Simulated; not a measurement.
# In2W: the cost of one run

Program: an electronic-structure code. Level of theory: DFT PBE, scalar-relativistic, plane waves, PAW. These are calculated values, not measurements.

1 further run of the same task is left out (set aside as unsound or not needed).

## 1. The structure to begin with

Symmetry: Fm-3m, No. 225, cubic system. Conventional cell: a = 6.364 Å, b = 6.364 Å, c = 6.364 Å, α = 90.00°, β = 90.00°, γ = 90.00°. In (site symmetry -43m) has 4 Pt at 2.76 Å as nearest neighbours. Around Pt (site symmetry m-3m) lie 8 In at 2.76 Å.

Coordinates:

```cif
data_structure
_symmetry_space_group_name_H-M 'P 1'
_symmetry_Int_Tables_number 1
_cell_length_a 4.5000
_cell_length_b 4.5000
_cell_length_c 4.5000
_cell_angle_alpha 60.000
_cell_angle_beta 60.000
_cell_angle_gamma 60.000
_cell_volume 64.44
loop_
_atom_site_label
_atom_site_type_symbol
_atom_site_fract_x
_atom_site_fract_y
_atom_site_fract_z
_atom_site_occupancy
In1 In 0.25000 0.25000 0.25000 1
In2 In 0.75000 0.75000 0.75000 1
Pt1 Pt 0.00000 0.00000 0.00000 1
```

The structure comes from the Crystallography Open Database.

## 2. One element swapped, cell strained: Pt → W, first probe

Against the listed cell: W takes all sites of Pt, and lengths are scaled by 1.037 as a first guess of the size; strain xx, yy, zz, yz, xz, xy = -2.7, -2.7, -2.7, +0.0, +0.0, +0.0 %.

Input file input.yaml:

```yaml
crystal:
  lattice:
    - [0.0, 3.2112484894, 3.2112484894]
    - [3.2112484894, 0.0, 3.2112484894]
    - [3.2112484894, 3.2112484894, 0.0]
  atoms:
    - { symbol: In, position: [0.25, 0.25, 0.25] }
    - { symbol: In, position: [0.75, 0.75, 0.75] }
    - { symbol: W, position: [0.0, 0.0, 0.0] }
basis:
  ecutwfc: 420
kpoints:
  mp_grid: { grid: [6, 6, 6] }
hamiltonian:
  xc: pbe
scf:
  occupations: { method: gaussian, width: 0.1 }
output:
  forces: true
  stress: true
  eigenvalues: true
```

Command:

```
$ dft run input.yaml --threads 1 --pin off --max-ram 1331MiB --backend cpu --events-out ev --progress --plain --runs-dir out
```

Q: Estimate wall time and peak memory on 1 thread of an x86-64 CPU, shared host.

About 2.1 s, with a peak of 0.41 GiB.
